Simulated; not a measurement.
# La2SiF2: a trial structure relaxed, part 4 of 4

Where does this trial cell of La2SiF2 go when cell and atoms are let free?

DFT PBE, scalar-relativistic, plane waves, PAW. The steps go on from the part before.

## (5) Relaxation repeated from the relaxed cell

input.yaml reads:

```yaml
crystal:
  lattice:
    - [5.3681666183, 0.0, 0.0]
    - [-2.6840833092, 4.6489686632, 0.0]
    - [0.0, 0.0, 8.5395155061]
  atoms:
    - { symbol: La, position: [0.3333333333, 0.6666666667, 0.0] }
    - { symbol: La, position: [0.6666666667, 0.3333333333, 0.0] }
    - { symbol: Si, position: [0.0, 0.0, 0.0] }
    - { symbol: F, position: [0.0, 0.0, 0.7826648914] }
    - { symbol: F, position: [0.0, 0.0, 0.2173351086] }
basis:
  ecutwfc: 420
kpoints:
  mp_grid: { grid: [12, 12, 6] }
hamiltonian:
  xc: pbe
scf:
  occupations: { method: gaussian, width: 0.1 }
output:
  forces: true
  stress: true
  eigenvalues: true
  write_density: true
  write_potential: true
  elf: true
  volumetric_format: npy
relax:
  adjacent_minimum: "off"
  f_tol: 0.01
  max_steps: 80
  cell: { stress_tol: 0.05 }
```

Launch:

```sh
> dft run input.yaml --threads 1 --pin off --max-ram 2560MiB --backend cpu --events-out ev --progress --plain --runs-dir out
```

Log (excerpt; [...] marks lines left out):

```text
Warning: RAYON_NUM_THREADS=1 ignored (pool sized by the plan → 1); use --threads N
[...]
Pseudopotentials: kind: paw
Pseudopotential: La, paw, valence charge 11, recommended cutoff 420 eV (normal), La.paw
Pseudopotential: Si, paw, valence charge 4, recommended cutoff 420 eV (normal), Si.paw
Pseudopotential: F, paw, valence charge 7, recommended cutoff 420 eV (normal), F.paw
Functional definition: PBE
[...]
Crystal: 5 atoms, lattice volume = 213.116 Å³
Basis set: ecut = 420 eV, 4127 PW (Γ), exchange–correlation on 72×72×120 points (8 copies of the dense FFT grid, shifted against one another)
[...]
WARN: The output density's exchange-correlation potential varies sharply where the density is thin. Do not read a vacuum level from v_tot or v_xc, or from such a field of the output density. On a cell that repeats whose density bears no net charge and no dipole along the vacuum's axis use [...]
--- Relaxed structure (1 steps of the walk, 1 accepted, 1 SCFs on fresh bases) ---
  F+E_penalty+E_count = -14751.90643258 eV   max|allowed force component| = 3.698e-3 eV/Å   (the final SCF, on the basis selected at the relaxed cell)
  cell:  # Å, volume = 213.1159 Å³
    - [5.368166618302655, 2.8867617124970024e-11, 0.0]
    - [-2.684083309176327, 4.648968663183267, 0.0]
    - [0.0, 0.0, 8.5395155061]
  atoms:
    - { symbol: La, position: [0.33333333333333326, 0.6666666666666667, 0.0] }
    - { symbol: La, position: [0.6666666666666666, 0.3333333333333333, 0.0] }
    - { symbol: Si, position: [0.0, 0.0, 0.0] }
    - { symbol: F, position: [0.0, 0.0, 0.7826648914] }
    - { symbol: F, position: [0.0, 0.0, 0.2173351086] }
```

It took 52 s on 1 thread of Arm Neoverse V2, shared host; peak memory 0.64 GiB.

Step by step:

```
step  energy from step 1 (eV/cell)  largest force component (eV/Å)  pressure (GPa)  volume (Å³)
   1                        0.0000                          0.0035            0.01       213.12
   2                        0.0000                          0.0037            0.01       213.12
```

Step 1 is the start. Step 2 repeats the geometry before it on a plane-wave basis chosen anew for that cell, so its energy need not be comparable with the rows above.

|  | before | after | change |
| --- | --- | --- | --- |
| a (Å) | 5.368 | 5.368 | 0.0 % |
| b (Å) | 5.368 | 5.368 | 0.0 % |
| c (Å) | 8.540 | 8.540 | 0.0 % |
| volume (Å³/atom) | 42.62 | 42.62 | 0.0 % |
| shortest distance (Å) | 1.856 | 1.856 | 0.0 % |
| space group (0.01 Å) | P6/mmm | P6/mmm | same |

The run keeps the 24 symmetry operations of the start, so it could not have lowered the symmetry.

Density in a lattice plane of the grid's cell (edges 5.37 and 8.54 Å, at 0.000 of the third edge), which holds Si and F.

Ten even steps from '0' (0.00 e/Å³) to '9' (11.93 e/Å³):
```
0000000000000000
0000000000000000
2100000000000001
9510000000000015
7400000000000004
0000000000000000
0000000000000000
0000000000000000
0000000000000000
0000000000000000
0000000000000000
0000000000000000
0000000000000000
0000000000000000
7400000000000004
9510000000000015
2100000000000001
0000000000000000
0000000000000000
0000000000000000
```
Columns run along the first of these edges and rows up along the second, over one cell in 16 and 20 even steps from the bottom left corner. Atoms in the plane (fractional): Si at (0.00, 0.00), F at (0.00, 0.78), F at (0.00, 0.22).

ELF in the same plane.

Ten even steps from ' ' (0.00) to '@' (0.89):
```
..::**%%##==..........==##%%**::
**==------::::::::::::::------==
%%%%++..  ....::::::....  ..++%%
++%%%%++..    ......    ..++%%%%
##%%%%++::              ::++%%%%
%%%%**==..              ..==**%%
====--..                  ..--==
....                          ..
                                
                                
                                
....                          ..
====--..                  ..--==
%%%%**==..              ..==**%%
##%%%%++::              ::++%%%%
++%%%%++..    ......    ..++%%%%
%%%%++..  ....::::::....  ..++%%
**==------::::::::::::::------==
..::**%%##==..........==##%%**::
**==%%@@%%==..........==%%@@%%==
```
Columns run along the first of these edges and rows up along the second, over one cell in 16 and 20 even steps from the bottom left corner. Atoms in the plane (fractional): Si at (0.00, 0.00), F at (0.00, 0.78), F at (0.00, 0.22).

Both are smooth fields of the valence electrons: close to the nuclei they are not physical.

The highest ELF values outside the cores: 0.89 beside Si, off the lines to its neighbours, 1.0 Å from Si; 0.89 on the Si–La line, 1.0 Å from Si; 0.83 in the shell around F, 0.6 Å from F.

## (6) Results

The summary covers parts 1 to 4. Changes of volume or cell count from the first structure of part 1.

| quantity | value |
| --- | --- |
| symmetry at the end (tolerance 0.05 Å) | space group P6/mmm (No. 191) |
| conventional cell | a = 5.368 Å, b = 5.368 Å, c = 8.540 Å, α = 90.00°, β = 90.00°, γ = 120.00° |
| volume | 42.62 Å³/atom |
| energy over the elements (uncorrected; H, N, O, F and Cl as molecules) | -0.94 eV/atom |
| gap on the mesh | none (metal) |

In words: The space group P6/mmm (No. 191) is kept, and the volume per atom grows by 94.9 % from the first guess. It lies below the elements, which doesn't yet make it stable: competing phases were not computed in this session. No finished test with a distortion of lower symmetry is shown, so the end may be a saddle point. The runs treat La without spin-orbit coupling. Layers here are held mostly by dispersion, which this level lacks, so their spacing and the stiffness across them are unreliable there. Where forces pass 15 eV/Å atoms stand far too close, the PAW spheres overlap strongly and those numbers are rough.
